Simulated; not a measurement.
# RaB (WC type): from the first guess to the electronic structure, part 2 of 3

What volume does RaB (WC type) take, and is it a metal or an insulator at this level? The pressure is brought towards zero step by step, and the electronic structure follows. The start comes from a prototype table, not from a measured structure.

DFT r²SCAN, scalar-relativistic, plane waves, PAW (the target; the first runs use scalar-relativistic PBE).

### Step 5. Volume 35.815 Å³/atom, shape and atoms relaxed (PBE, 6×6×4 mesh)

input.yaml

```yaml
crystal:
  lattice:
    - [4.5039545077, 0.0, 0.0]
    - [-2.2519772538, 3.9005390211, 0.0]
    - [0.0, 0.0, 4.0773335034]
  atoms:
    - { symbol: Ra, position: [0.0, 0.0, 0.0] }
    - { symbol: B, position: [0.6666666667, 0.3333333333, 0.5] }
basis:
  ecutwfc: 600
  ecutrho_ratio: 5
kpoints:
  mp_grid: { grid: [6, 6, 4] }
hamiltonian:
  xc: pbe
scf:
  occupations: { method: gaussian, width: 0.05 }
output:
  forces: true
  stress: true
  eigenvalues: true
relax:
  f_tol: 0.04
  max_steps: 40
  cell: { stress_tol: 0.4, fix: [volume] }
```

Command:

```console
dft run input.yaml --threads 2 --pin off --max-ram 3072MiB --backend cpu --events-out ev --progress --plain --runs-dir out
```

Output:

```text
Warning: RAYON_NUM_THREADS=2 ignored (pool sized by the plan → 2); use --threads N
Engine: dft, x86_64-unknown-linux-gnu
Pseudopotentials: kind: paw
Pseudopotential: Ra, paw, valence charge 20, recommended cutoff 540 eV (normal), Ra.paw
Pseudopotential: B, paw, valence charge 3, recommended cutoff 420 eV (normal), B.paw
Functional definition: PBE
  parameter kappa = 0.804
  parameter beta = 0.06672455060314922
  exchange = pbe_x(kappa = kappa, mu = beta*pi^2/3)
  correlation = pbe_c(beta = beta)
Crystal: 2 atoms, lattice volume = 71.630 Å³
Basis set: ecut = 600 eV, 2375 PW (Γ), exchange–correlation on 90×90×80 points (8 copies of the dense FFT grid, shifted against one another)
Bands: 16, of which v1, the nominal top of the filled ones, is band 12 counted from 1 (11 counted from 0)
Symmetry: 12 space group operations
Space group: P-6m2 (ITA 187), of the structure as read, at distance tolerance 4.2e-5 Å
k-points: 21 of 144 (time reversal used)
Non-local potential: Ra, projectors of the file, l = 0: 3, l = 1: 3, l = 2: 3, l = 3: 3
Non-local potential: B, projectors of the file, l = 0: 2, l = 1: 2, l = 2: 1
PAW form: soft (Blöchl's): semilocal exchange-correlation on the pseudo side does not see the compensation charge
PAW one-centre angular grid: Ra, 590 points (default); XC on 64 Gauss nodes
PAW one-centre angular grid: B, 110 points (default); XC on 64 Gauss nodes
Initial density: superposition of atomic densities (chi_scale 0.1, normalization cell, long waves kept (reshape's long-wave potential 0.00 eV rms))
Initial wavefunctions: pseudopotential atomic-orbital guess
Functional: x = pbe(κ = 0.804, μ = 0.2195149727645171), c = pbe(β = 0.06672455060314922)
SCF iter   1: F=—  HF=-15511.385772 eV  |F-HF|=—  |Δ(HF+E_count)|=         —  Δρ=1.32e-2  dr2=1.90e-1  ethr=3.10e-3  ⟨swp⟩=6.8  Hψ=2095  notcnv=0
preconditioner: auto → Resta (q_TF=auto, 2.258 Å⁻¹)  ε∞=3.1  [insulator: Δε(μ)=0.060 eV  Ē_g=10.110 eV  σ=0.050 eV  W_gap=0.57  n_scr=20 (ndim 8)  ℏωp=14.6 eV  f_vac=0.000  D(μ)=2.36/eV (n_scr^D=20)  ε∞_Penn≈3.1]
SCF iter   2: F=—  HF=-15511.363242 eV  |F-HF|=—  |Δ(HF+E_count)|=   2.25e-2  Δρ=6.78e-3  dr2=5.16e-2  ethr=8.27e-4  ⟨swp⟩=2.2  Hψ=592  notcnv=0  defer=10
preconditioner: auto → Kerker (q_TF=auto, 2.258 Å⁻¹)  [metal: Δε(μ)=0.039 eV  Ē_g=10.154 eV  σ=0.050 eV  W_gap=0.42  n_scr=20 (ndim 8)  ℏωp=14.6 eV  f_vac=0.000  D(μ)=2.73/eV (n_scr^D=20)]
SCF iter   3: F=—  HF=-15511.367046 eV  |F-HF|=—  |Δ(HF+E_count)|=   3.80e-3  Δρ=2.15e-3  dr2=6.49e-3  ethr=2.25e-4  ⟨swp⟩=2.4  Hψ=440  notcnv=0  defer=10
SCF iter   4: F=—  HF=-15511.369042 eV  |F-HF|=—  |Δ(HF+E_count)|=   2.00e-3  Δρ=5.16e-4  dr2=3.17e-4  ethr=2.82e-5  ⟨swp⟩=2.1  Hψ=509  notcnv=0  defer=10
SCF iter   5: F=—  HF=-15511.369328 eV  |F-HF|=—  |Δ(HF+E_count)|=   2.86e-4  Δρ=1.63e-4  dr2=2.90e-5  ethr=1.38e-6  ⟨swp⟩=2.0  Hψ=439  notcnv=0  defer=10
SCF iter   6: F=—  HF=-15511.369354 eV  |F-HF|=—  |Δ(HF+E_count)|=   2.61e-5  Δρ=4.19e-5  dr2=2.16e-6  ethr=1.26e-7  ⟨swp⟩=2.0  Hψ=437  notcnv=0  defer=10
SCF iter   7: F=—  HF=-15511.369356 eV  |F-HF|=—  |Δ(HF+E_count)|=   1.16e-6  Δρ=1.04e-5  dr2=1.08e-7  ethr=9.38e-9  ⟨swp⟩=2.0  Hψ=439  notcnv=0  defer=10
SCF iter   8: F=-15511.369356 eV  HF=-15511.369356 eV  |F-HF|=4.95e-9  |Δ(HF+E_count)|=   9.96e-8  Δρ=1.94e-6  dr2=2.72e-9  ethr=4.35e-10  ⟨swp⟩=8.8  Hψ=1825  notcnv=0
SCF 1 converged in 8 iterations: F = -15511.369356 eV  dr2 = 2.72e-9
relax step   1: F+E_penalty+E_count = -15511.36935567 eV  Δ(F+E_penalty+E_count) = +0.000e0 eV  max|allowed force component| = 9.252e-18 eV/Å  Δτ_max = 0.0000 Å  P = -2.585 GPa  Ω = 71.630 Å³  fix = [volume]  reactions: volume -2.585 GPa  (8 SCF iters, dr2 threshold 1.00e-7 eV, accepted)
Initial density: handed on by an earlier stage of this run
Initial wavefunctions: pseudopotential atomic-orbital guess (no wavefunctions were taken with the density)
iter 1 solved again at ethr=1.30e-7 eV; its pass at ethr=3.10e-3 eV (dr2=2.98e-5 eV) is discarded
SCF iter   1: F=—  HF=-15511.369356 eV  |F-HF|=—  |Δ(HF+E_count)|=         —  Δρ=2.04e-6  dr2=3.33e-9  ethr=1.30e-7  ⟨swp⟩=4.5  Hψ=3272  notcnv=0
eigensolver tolerance schedule: the retry pair's looser diagonalisation over-reported the residual by 8957.06 of it (diagonalisation noise at 0.60 of the residual, at the tolerance the schedule requests for it); recorded, not acted on — ethr = c·dr2/N_el stays at c = 1.0e-1
preconditioner: auto → Kerker (q_TF=auto, 2.258 Å⁻¹)  [metal: Δε(μ)=0.025 eV  Ē_g=10.166 eV  σ=0.050 eV  W_gap=0.27  n_scr=20 (ndim 8)  ℏωp=14.6 eV  f_vac=0.000  D(μ)=2.78/eV (n_scr^D=20)]
SCF iter   2: F=—  HF=-15511.369356 eV  |F-HF|=—  |Δ(HF+E_count)|=   6.26e-7  Δρ=1.27e-6  dr2=1.25e-9  ethr=5.57e-12  ⟨swp⟩=6.2  Hψ=2260  notcnv=0
SCF iter   3: F=-15511.369356 eV  HF=-15511.369356 eV  |F-HF|=2.22e-10  |Δ(HF+E_count)|=   2.79e-9  Δρ=4.01e-7  dr2=1.77e-10  ethr=5.43e-12  ⟨swp⟩=3.0  Hψ=1176  notcnv=0
SCF 2 converged in 3 iterations: F = -15511.369356 eV  dr2 = 1.77e-10
relax step   2: F+E_penalty+E_count = -15511.36935567 eV  Δ(F+E_penalty+E_count) = -1.070e-9 eV  max|allowed force component| = 1.850e-17 eV/Å  Δτ_max = 0.0000 Å  P = -2.585 GPa  Ω = 71.630 Å³  fix = [volume]  reactions: volume -2.585 GPa  stress off target by 2.00e-1 GPa on what of the cell is left free  SCF on the basis re-selected at this cell (its energy is not comparable with the rows above)  (3 SCF iters)
basis re-selected at this cell: Δ(F+E_penalty+E_count) = -1.070e-9 eV, ΔP = +0.000 GPa vs the last step (what re-selecting the basis moved, of the pressure what is left beyond the Pulay correction that the steps carried, after the strain that the cell walked since its last selection, with what the two solves' SCF thresholds leave and, on support functions, any second-order correction that the steps lacked; it is no measure of the basis error at this ecutwfc). This SCF's stress stands 2.00e-1 GPa from its target on what of the cell is left free (relax.cell.stress_tol is 4.00e-1 GPa) and its largest allowed force component is 1.85e-17 eV/Å (relax.f_tol is 4.00e-2 eV/Å): within both
SCF converged after 3 iterations
Free energy (F): -15511.369356 eV
Harris-Foulkes:  -15511.369356 eV  (|F-HF|=2.22e-10)
Internal energy: -15511.365887 eV  (E = F + TS)
E sigma→0 (E₀):  -15511.367621 eV
Entropy (-TS):   -0.003469 eV (-1.735 meV/atom)
Fermi energy:    7.390797 eV
--- Per-component energies (eV) ---
  E_band       = -608.524302
  E_kinetic    = 360.677446
  E_local      = -3315.817319  (includes V_loc(G=0)·N_el)
  E_nonlocal   = 499.942101
  E_hartree    = 1248.860887
  E_xc         = -625.763620
  E_vxc        = -226.636633  (∫ρ·V_xc dr)
  E_paw        = -11506.685435  (= ΣΔE_a)
  E_vpaw       = -424.411847  (= ΣTr[D̂ρ^β])
  E_aug_tail   = 0.000230  (compensation charges beyond the density's cutoff)
  E_ewald      = -2172.580176
  E_smearing   = -0.003469  (= −TS)
  E_closure    = -0.000000  (closes the sum)
  Σ components = -15511.369356   (vs F -15511.369356, Δ=0.00e0)
--- Forces (eV/Å), atoms counted from 1 ---
  atom   1  Ra    -0.00000000    -0.00000000    -0.00000000
  atom   2  B     -0.00000000    -0.00000000    -0.00000000
  max |Σ_I F_I| component: 7.40e-17 eV/Å
--- Stress (GPa, compression-positive) ---
       -2.485329      -0.000000      -0.000000
       -0.000000      -2.485329      -0.000000
       -0.000000      -0.000000      -2.784721
  P = ⅓ Tr σ = -2.5851 GPa (-25.851 kbar)
--- Band table (eV; the first three rows and the last of 21) ---
  k-point 0: bands = ["-56.3701", "-56.3591", "-56.3591", "-56.3563", "-56.3563", "-22.3514", "-3.8993", "-3.8993", "-3.7767", "1.2296", "7.6887", "7.6887", "8.6453", "8.8586", "9.8997", "12.5186"]
  k-point 1: bands = ["-56.3698", "-56.3592", "-56.3592", "-56.3563", "-56.3563", "-22.3301", "-4.3411", "-3.8454", "-3.8454", "1.9774", "6.8125", "7.8483", "7.8483", "10.4863", "10.8959", "11.1753"]
  k-point 2: bands = ["-56.3696", "-56.3592", "-56.3592", "-56.3563", "-56.3563", "-22.3086", "-4.8058", "-3.7902", "-3.7902", "2.8835", "5.4307", "7.9644", "7.9644", "10.8951", "10.8951", "11.3923"]
  k-point 20: bands = ["-56.3696", "-56.3592", "-56.3592", "-56.3563", "-56.3563", "-22.2820", "-4.5670", "-4.2214", "-4.1638", "2.1671", "6.0527", "7.1327", "8.4938", "10.5496", "12.2643", "12.8627"]
--- Relaxed structure (1 steps of the walk, 1 accepted, 1 SCFs on fresh bases) ---
  F+E_penalty+E_count = -15511.36935567 eV   max|allowed force component| = 1.850e-17 eV/Å   (the final SCF, on the basis selected at the relaxed cell)
  cell:  # Å, volume = 71.6300 Å³
    - [4.503954507666724, -2.886750229819912e-11, 0.0]
    - [-2.251977253808362, 3.9005390211432514, 0.0]
    - [0.0, 0.0, 4.0773335034]
  atoms:
    - { symbol: Ra, position: [-3.700743415524894e-17, 0.0, 0.0] }
    - { symbol: B, position: [0.6666666666666667, 0.33333333333333326, 0.5] }
```

It took 4.8 s on 2 threads of Intel Xeon Platinum 8488C (Sapphire Rapids), shared host; peak memory 0.53 GiB.

The steps of the relaxation:

| step | energy from step 1 (meV/atom) | largest force component (eV/Å) | pressure (GPa) | volume (Å³/atom) |
| --- | --- | --- | --- | --- |
| 1 | 0.0 | 0.000 | -2.59 | 35.815 |
| 2 | 0.0 | 0.000 | -2.59 | 35.815 |

Step 1 is the start. Step 2 repeats the geometry before it on a plane-wave basis chosen anew for the final cell, which leaves the energy as it was. The run keeps the 12 symmetry operations that it found, so it can't reach a distortion that breaks them.

In short: volume 35.815 Å³/atom, pressure -2.59 GPa, a metal on this mesh.

### Step 6. Next volume: 34.024 Å³/atom, shape and atoms relaxed (PBE, 6×6×4 mesh)

input.yaml, as its differences from that of step 5:

```diff
@@ -2,5 +2,5 @@
   lattice:
-    - [4.5039545077, 0.0, 0.0]
-    - [-2.2519772538, 3.9005390211, 0.0]
-    - [0.0, 0.0, 4.0773335034]
+    - [4.4276015454, 0.0, 0.0]
+    - [-2.2138007727, 3.8344154161, 0.0]
+    - [0.0, 0.0, 4.0082128028]
   atoms:
```

Command:

```console
dft run input.yaml --threads 2 --pin off --max-ram 3072MiB --backend cpu --events-out ev --progress --plain --runs-dir out
```

Output:

```text
Warning: RAYON_NUM_THREADS=2 ignored (pool sized by the plan → 2); use --threads N
[... 9 set-up lines as earlier in the session ...]
Crystal: 2 atoms, lattice volume = 68.048 Å³
Basis set: ecut = 600 eV, 2267 PW (Γ), exchange–correlation on 80×80×72 points (8 copies of the dense FFT grid, shifted against one another)
Bands: 16, of which v1, the nominal top of the filled ones, is band 12 counted from 1 (11 counted from 0)
[... 1 set-up line as earlier in the session ...]
Space group: P-6m2 (ITA 187), of the structure as read, at distance tolerance 4.1e-5 Å
k-points: 21 of 144 (time reversal used)
[... 8 set-up lines as earlier in the session ...]
SCF iter   1: F=—  HF=-15511.443719 eV  |F-HF|=—  |Δ(HF+E_count)|=         —  Δρ=1.40e-2  dr2=2.11e-1  ethr=3.10e-3  ⟨swp⟩=6.9  Hψ=2127  notcnv=0
preconditioner: auto → Resta (q_TF=auto, 2.277 Å⁻¹)  ε∞=3.1  [insulator: Δε(μ)=0.055 eV  Ē_g=10.183 eV  σ=0.050 eV  W_gap=0.56  n_scr=20 (ndim 8)  ℏωp=14.9 eV  f_vac=0.000  D(μ)=1.49/eV (n_scr^D=8)  ε∞_Penn≈3.1]
SCF iter   2: F=—  HF=-15511.414254 eV  |F-HF|=—  |Δ(HF+E_count)|=   2.95e-2  Δρ=7.04e-3  dr2=5.45e-2  ethr=9.15e-4  ⟨swp⟩=2.2  Hψ=592  notcnv=0  defer=10
SCF iter   3: F=—  HF=-15511.417453 eV  |F-HF|=—  |Δ(HF+E_count)|=   3.20e-3  Δρ=1.92e-3  dr2=5.14e-3  ethr=2.37e-4  ⟨swp⟩=2.4  Hψ=434  notcnv=0  defer=10
SCF iter   4: F=—  HF=-15511.419254 eV  |F-HF|=—  |Δ(HF+E_count)|=   1.80e-3  Δρ=3.61e-4  dr2=9.95e-5  ethr=2.23e-5  ⟨swp⟩=2.0  Hψ=487  notcnv=0  defer=10
SCF iter   5: F=—  HF=-15511.419422 eV  |F-HF|=—  |Δ(HF+E_count)|=   1.68e-4  Δρ=1.01e-4  dr2=7.19e-6  ethr=4.33e-7  ⟨swp⟩=2.1  Hψ=444  notcnv=0  defer=10
SCF iter   6: F=—  HF=-15511.419437 eV  |F-HF|=—  |Δ(HF+E_count)|=   1.50e-5  Δρ=2.26e-5  dr2=3.21e-7  ethr=3.13e-8  ⟨swp⟩=2.0  Hψ=454  notcnv=0  defer=10
SCF iter   7: F=-15511.419437 eV  HF=-15511.419437 eV  |F-HF|=7.05e-9  |Δ(HF+E_count)|=   3.90e-7  Δρ=5.43e-6  dr2=1.52e-8  ethr=4.35e-10  ⟨swp⟩=9.6  Hψ=1981  notcnv=0
SCF 1 converged in 7 iterations: F = -15511.419437 eV  dr2 = 1.52e-8
relax step   1: F+E_penalty+E_count = -15511.41943711 eV  Δ(F+E_penalty+E_count) = +0.000e0 eV  max|allowed force component| = 4.626e-17 eV/Å  Δτ_max = 0.0000 Å  P = -1.843 GPa  Ω = 68.048 Å³  fix = [volume]  reactions: volume -1.843 GPa  (7 SCF iters, dr2 threshold 1.00e-7 eV, accepted)
[... 2 set-up lines as earlier in the session ...]
iter 1 solved again at ethr=1.21e-7 eV; its pass at ethr=3.10e-3 eV (dr2=2.79e-5 eV) is discarded
SCF iter   1: F=—  HF=-15511.419438 eV  |F-HF|=—  |Δ(HF+E_count)|=         —  Δρ=5.25e-6  dr2=1.47e-8  ethr=1.21e-7  ⟨swp⟩=4.7  Hψ=3359  notcnv=0
preconditioner: auto → Resta (q_TF=auto, 2.277 Å⁻¹)  ε∞=3.1  [insulator: Δε(μ)=0.096 eV  Ē_g=10.247 eV  σ=0.050 eV  W_gap=0.55  n_scr=20 (ndim 8)  ℏωp=14.9 eV  f_vac=0.000  D(μ)=2.17/eV (n_scr^D=20)  ε∞_Penn≈3.1]
SCF iter   2: F=—  HF=-15511.419437 eV  |F-HF|=—  |Δ(HF+E_count)|=   1.03e-6  Δρ=2.86e-6  dr2=5.19e-9  ethr=6.37e-11  ⟨swp⟩=2.3  Hψ=612  notcnv=0
SCF iter   3: F=-15511.419437 eV  HF=-15511.419437 eV  |F-HF|=9.09e-11  |Δ(HF+E_count)|=   5.02e-9  Δρ=5.40e-7  dr2=2.65e-10  ethr=5.57e-12  ⟨swp⟩=5.5  Hψ=1797  notcnv=0
SCF 2 converged in 3 iterations: F = -15511.419437 eV  dr2 = 2.65e-10
relax step   2: F+E_penalty+E_count = -15511.41943712 eV  Δ(F+E_penalty+E_count) = -3.713e-9 eV  max|allowed force component| = 4.626e-17 eV/Å  Δτ_max = 0.0000 Å  P = -1.843 GPa  Ω = 68.048 Å³  fix = [volume]  reactions: volume -1.843 GPa  stress off target by 3.57e-1 GPa on what of the cell is left free  SCF on the basis re-selected at this cell (its energy is not comparable with the rows above)  (3 SCF iters)
basis re-selected at this cell: Δ(F+E_penalty+E_count) = -3.713e-9 eV, ΔP = -0.000 GPa vs the last step (what re-selecting the basis moved, of the pressure what is left beyond the Pulay correction that the steps carried, after the strain that the cell walked since its last selection, with what the two solves' SCF thresholds leave and, on support functions, any second-order correction that the steps lacked; it is no measure of the basis error at this ecutwfc). This SCF's stress stands 3.57e-1 GPa from its target on what of the cell is left free (relax.cell.stress_tol is 4.00e-1 GPa) and its largest allowed force component is 4.63e-17 eV/Å (relax.f_tol is 4.00e-2 eV/Å): within both
SCF converged after 3 iterations
Free energy (F): -15511.419437 eV
Harris-Foulkes:  -15511.419437 eV  (|F-HF|=9.09e-11)
Internal energy: -15511.416719 eV  (E = F + TS)
E sigma→0 (E₀):  -15511.418078 eV
Entropy (-TS):   -0.002719 eV (-1.359 meV/atom)
Fermi energy:    7.919845 eV
--- Per-component energies (eV) ---
  E_band       = -595.112430
  E_kinetic    = 361.648007
  E_local      = -3255.119435  (includes V_loc(G=0)·N_el)
  E_nonlocal   = 500.029025
  E_hartree    = 1225.030297
  E_xc         = -626.217796
  E_vxc        = -227.261684  (∫ρ·V_xc dr)
  E_paw        = -11506.741226  (= ΣΔE_a)
  E_vpaw       = -424.469348  (= ΣTr[D̂ρ^β])
  E_aug_tail   = 0.000227  (compensation charges beyond the density's cutoff)
  E_ewald      = -2210.045818
  E_smearing   = -0.002719  (= −TS)
  E_closure    = 0.000000  (closes the sum)
  Σ components = -15511.419437   (vs F -15511.419437, Δ=0.00e0)
--- Forces (eV/Å), atoms counted from 1 ---
  atom   1  Ra    -0.00000000     0.00000000    -0.00000000
  atom   2  B     -0.00000000     0.00000000    -0.00000000
  max |Σ_I F_I| component: 2.78e-16 eV/Å
--- Stress (GPa, compression-positive) ---
       -1.665112       0.000000      -0.000000
        0.000000      -1.665112      -0.000000
       -0.000000      -0.000000      -2.200029
  P = ⅓ Tr σ = -1.8434 GPa (-18.434 kbar)
--- Band table (eV; the first three rows and the last of 21) ---
  k-point 0: bands = ["-55.7481", "-55.7354", "-55.7354", "-55.7311", "-55.7311", "-21.7471", "-3.2750", "-3.2750", "-3.1434", "1.6532", "8.1778", "8.1778", "9.1360", "9.4481", "10.5763", "13.1998"]
  k-point 1: bands = ["-55.7478", "-55.7355", "-55.7355", "-55.7311", "-55.7311", "-21.7207", "-3.8047", "-3.2114", "-3.2114", "2.4853", "7.3533", "8.3427", "8.3427", "11.0583", "11.5516", "11.7803"]
  k-point 2: bands = ["-55.7475", "-55.7355", "-55.7355", "-55.7311", "-55.7311", "-21.6939", "-4.3351", "-3.1462", "-3.1462", "3.4917", "5.8826", "8.4585", "8.4585", "11.4877", "11.4877", "11.9946"]
  k-point 20: bands = ["-55.7474", "-55.7355", "-55.7355", "-55.7310", "-55.7310", "-21.6602", "-4.0492", "-3.6556", "-3.5837", "2.6236", "6.4436", "7.6782", "9.1203", "11.1887", "12.9638", "13.6196"]
--- Relaxed structure (1 steps of the walk, 1 accepted, 1 SCFs on fresh bases) ---
  F+E_penalty+E_count = -15511.41943712 eV   max|allowed force component| = 4.626e-17 eV/Å   (the final SCF, on the basis selected at the relaxed cell)
  cell:  # Å, volume = 68.0485 Å³
    - [4.427601545370186, 0.0, 0.0]
    - [-2.213800772685093, 3.83441541612582, 0.0]
    - [0.0, 0.0, 4.0082128028]
  atoms:
    - { symbol: Ra, position: [-3.700743415524894e-17, 0.0, 0.0] }
    - { symbol: B, position: [0.6666666666666666, 0.3333333333333333, 0.5] }
```

Run time: 3.4 s. Hardware: 2 threads of Intel Xeon Platinum 8488C (Sapphire Rapids), shared host; peak memory 0.51 GiB.

How the relaxation went:

| step | energy from step 1 (meV/atom) | largest force component (eV/Å) | pressure (GPa) | volume (Å³/atom) |
| --- | --- | --- | --- | --- |
| 1 | 0.0 | 0.000 | -1.84 | 34.024 |
| 2 | 0.0 | 0.000 | -1.84 | 34.024 |

Step 1 is the start. Step 2 repeats the geometry before it on a plane-wave basis chosen anew for the final cell, which leaves the energy as it was. The run keeps the 12 symmetry operations that it found, so it can't reach a distortion that breaks them.

Result: volume 34.024 Å³/atom, pressure -1.84 GPa, no gap.

### Step 7. Next volume: 32.323 Å³/atom, shape and atoms relaxed (PBE, 6×6×4 mesh)

input.yaml, as its differences from that of step 6:

```diff
@@ -2,5 +2,5 @@
   lattice:
-    - [4.4276015454, 0.0, 0.0]
-    - [-2.2138007727, 3.8344154161, 0.0]
-    - [0.0, 0.0, 4.0082128028]
+    - [4.3525429511, 0.0, 0.0]
+    - [-2.1762714756, 3.7694127667, 0.0]
+    - [0.0, 0.0, 3.9402638658]
   atoms:
```

Command:

```console
dft run input.yaml --threads 2 --pin off --max-ram 3072MiB --backend cpu --events-out ev --progress --plain --runs-dir out
```

Output, shortened:

```text
Warning: RAYON_NUM_THREADS=2 ignored (pool sized by the plan → 2); use --threads N
[...]
[... 4 set-up lines as earlier in the session ...]
[...]
Crystal: 2 atoms, lattice volume = 64.646 Å³
[...]
--- Relaxed structure (2 steps of the walk, 2 accepted, 1 SCFs on fresh bases) ---
  F+E_penalty+E_count = -15511.44938921 eV   max|allowed force component| = 6.476e-17 eV/Å   (the final SCF, on the basis selected at the relaxed cell)
  cell:  # Å, volume = 64.6461 Å³
    - [4.370285404301577, 2.898514159541062e-11, 0.0]
    - [-2.1851427021758907, 3.78477818189902, 0.0]
    - [0.0, 0.0, 3.908335499173349]
  atoms:
    - { symbol: Ra, position: [-3.7007434155248937e-17, 0.0, 0.0] }
    - { symbol: B, position: [0.6666666666666666, 0.3333333333333333, 0.5] }
```

Run time: 4.7 s. Hardware: 2 threads of Intel Xeon Platinum 8488C (Sapphire Rapids), shared host; peak memory 0.5 GiB.

Relaxation path:

| step | energy from step 1 (meV/atom) | largest force component (eV/Å) | pressure (GPa) | volume (Å³/atom) |
| --- | --- | --- | --- | --- |
| 1 | 0.0 | 0.000 | -0.84 | 32.323 |
| 2 | -0.5 | 0.000 | -0.84 | 32.323 |
| 3 | -0.5 | 0.000 | -0.84 | 32.323 |

Step 1 is the start. Step 3 repeats the geometry before it on a plane-wave basis chosen anew for the final cell, which leaves the energy as it was.

This gives: volume 32.323 Å³/atom, pressure -0.84 GPa, metallic.

### Step 8. Volume 31.198 Å³/atom, shape and atoms relaxed (PBE, 6×6×4 mesh)

input.yaml, as its differences from that of step 7:

```diff
@@ -2,5 +2,5 @@
   lattice:
-    - [4.3525429511, 0.0, 0.0]
-    - [-2.1762714756, 3.7694127667, 0.0]
-    - [0.0, 0.0, 3.9402638658]
+    - [4.3189730249, 0.0, 0.0]
+    - [-2.1594865125, 3.7403403578, 0.0]
+    - [0.0, 0.0, 3.8624469643]
   atoms:
```

Command:

```console
dft run input.yaml --threads 2 --pin off --max-ram 3072MiB --backend cpu --events-out ev --progress --plain --runs-dir out
```

Output, shortened:

```text
Warning: RAYON_NUM_THREADS=2 ignored (pool sized by the plan → 2); use --threads N
[...]
[... 4 set-up lines as earlier in the session ...]
[...]
Crystal: 2 atoms, lattice volume = 62.396 Å³
[...]
--- Relaxed structure (1 steps of the walk, 1 accepted, 1 SCFs on fresh bases) ---
  F+E_penalty+E_count = -15511.45534158 eV   max|allowed force component| = 2.776e-17 eV/Å   (the final SCF, on the basis selected at the relaxed cell)
  cell:  # Å, volume = 62.3956 Å³
    - [4.318973024886652, 2.886744622057491e-11, 0.0]
    - [-2.159486512468326, 3.7403403577971264, 0.0]
    - [0.0, 0.0, 3.8624469643]
  atoms:
    - { symbol: Ra, position: [-3.700743415524894e-17, 4.484155085839415e-44, 0.0] }
    - { symbol: B, position: [0.6666666666666667, 0.3333333333333333, 0.5000000000000001] }
```

It took 3.8 s on 2 threads of Intel Xeon Platinum 8488C (Sapphire Rapids), shared host; peak memory 0.54 GiB.

Relaxation path:

| step | energy from step 1 (meV/atom) | largest force component (eV/Å) | pressure (GPa) | volume (Å³/atom) |
| --- | --- | --- | --- | --- |
| 1 | 0.0 | 0.000 | 0.02 | 31.198 |
| 2 | 0.0 | 0.000 | 0.02 | 31.198 |

Step 1 is the start. Step 2 repeats the geometry before it on a plane-wave basis chosen anew for the final cell, which leaves the energy as it was.

In short: volume 31.198 Å³/atom, pressure 0.02 GPa, no gap.

[end of part 2 of 3]
